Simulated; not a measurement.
# Nb2CN: energies, forces and stress near the listed structure

How do energy, forces, pressure and gap of Nb2CN change under further strains and shifts, swapped elements, distortions that keep the symmetry? Each case is one self-consistent run.

Method: DFT PBEsol, scalar-relativistic, plane waves, PAW.

**1. Starting point**

The structure is trigonal, space group R-3m (No. 166). The conventional cell has a = 3.177 Å, b = 3.177 Å, c = 15.570 Å, α = 90.00°, β = 90.00°, γ = 120.00°. Nb (site symmetry 3m) has 3 C at 2.19 Å and 3 N at 2.31 Å as nearest neighbours. Around C (site symmetry -3m) lie 6 Nb at 2.19 Å. N (site symmetry -3m) is surrounded by 6 Nb at 2.31 Å.

Structure file:

```xyz
4
Lattice="1.5884 0.9171 5.1900 -1.5884 0.9171 5.1900 0.0000 -1.8341 5.1900" Properties=species:S:1:pos:R:3 pbc="T T T"
Nb    0.0000    0.0000   11.5747
Nb    0.0000    0.0000    3.9952
C     0.0000    0.0000    0.0000
N     0.0000    0.0000    7.7849
```

The structure comes from the Materials Project (structure only).

**2. Substitution of an element, cell strained: C → Pb, first probe**

The change: Pb takes all sites of C, and lengths are scaled by 1.088 as a first guess of the size; strain xx, yy, zz, yz, xz, xy = +1.3, +1.3, -0.2, +0.0, +0.0, +0.0 %; atoms moved by 0.03 Å root mean square, at most 0.04 Å.

input.yaml reads:

```yaml
crystal:
  lattice:
    - [1.7518582399, 1.0114358264, 5.6392642025]
    - [-1.7518582399, 1.0114358264, 5.6392642025]
    - [0.0, -2.0228716528, 5.6392642025]
  atoms:
    - { symbol: Nb, position: [0.7461288999, 0.7461288999, 0.7461288999] }
    - { symbol: Nb, position: [0.2538711001, 0.2538711001, 0.2538711001] }
    - { symbol: Pb, position: [0.0, 0.0, 0.0] }
    - { symbol: "N", position: [0.5, 0.5, 0.5] }
basis:
  ecutwfc: 420
kpoints:
  mp_grid: { grid: [6, 6, 6] }
hamiltonian:
  xc: pbesol
scf:
  occupations: { method: gaussian, width: 0.1 }
output:
  forces: true
  stress: true
  eigenvalues: true
```

Run with:

```bash
$ dft run input.yaml --threads 1 --pin off --max-ram 1331MiB --backend cpu --events-out ev --progress --plain --runs-dir out
```

**3. Substitution of an element, cell strained: C → Pb**

Edit input.yaml of step 2 so:

```diff
@@ -13,3 +13,3 @@
 kpoints:
-  mp_grid: { grid: [6, 6, 6] }
+  mp_grid: { grid: [15, 15, 15] }
 hamiltonian:
```

**4. A change within the space group**

input.yaml reads:

```yaml
crystal:
  lattice:
    - [1.5172222554, 0.8759686776, 5.4244477228]
    - [-1.5172222554, 0.8759686776, 5.4244477228]
    - [0.0, -1.7519373551, 5.4244477228]
  atoms:
    - { symbol: Nb, position: [0.7461288999, 0.7461288999, 0.7461288999] }
    - { symbol: Nb, position: [0.2538711001, 0.2538711001, 0.2538711001] }
    - { symbol: C, position: [0.0, 0.0, 0.0] }
    - { symbol: "N", position: [0.5, 0.5, 0.5] }
basis:
  ecutwfc: 420
kpoints:
  mp_grid: { grid: [15, 15, 15] }
hamiltonian:
  xc: pbesol
scf:
  occupations: { method: gaussian, width: 0.1 }
output:
  forces: true
  stress: true
  eigenvalues: true
```

**5. A change within a subgroup**

input.yaml reads:

```yaml
crystal:
  lattice:
    - [1.583713308, 0.9143573047, 5.2524522794]
    - [-1.583713308, 0.9143573047, 5.2524522794]
    - [0.0, -1.8287146093, 5.2524522794]
  atoms:
    - { symbol: Nb, position: [0.7476045276, 0.7476045276, 0.7476045276] }
    - { symbol: Nb, position: [0.2454844586, 0.2454844586, 0.2454844586] }
    - { symbol: C, position: [0.0033850394, 0.0033850394, 0.0033850394] }
    - { symbol: "N", position: [0.5035259745, 0.5035259745, 0.5035259745] }
basis:
  ecutwfc: 420
kpoints:
  mp_grid: { grid: [15, 15, 15] }
hamiltonian:
  xc: pbesol
scf:
  occupations: { method: gaussian, width: 0.1 }
output:
  forces: true
  stress: true
  eigenvalues: true
  populations: true
```

Before running it: what results should come out? Wanted: for each run, case; energy; pressure; largest force.

As calculated:

| step | case | energy (meV/atom) | pressure (GPa) | largest force (eV/Å) | gap on the mesh (eV) |
| --- | --- | --- | --- | --- | --- |
| 3 | substitution of an element, cell strained: C → Pb | n/a | 48.1 | 10.27 | 0.00 |
| 4 | a change within the space group | +0.0 | -0.1 | 0.25 | 0.00 |
| 5 | a change within a subgroup | +32.7 | -15.3 | 1.72 | 0.00 |

Energies are counted from step 4, with the smearing taken to zero. Other atoms or functionals have another zero of energy (n/a). A gap of 0.00 means none on the mesh at this level.

What this shows: Among the distorted cells of the listed formula and level the largest force, 1.72 eV/Å, acts on Nb2 in step 5. The distorted cells of the listed formula and level show no gap on the mesh. Spin-orbit coupling is left out for Pb. Spin polarisation is off in the runs that give these values; a magnetic solution could lie lower.

Time and hardware: 4 timed runs behind this (PBEsol single point; inputs of 4 atoms) took 7.5 s to 1.9 min of wall time each, on one thread (processor not recorded). The program was a development build.
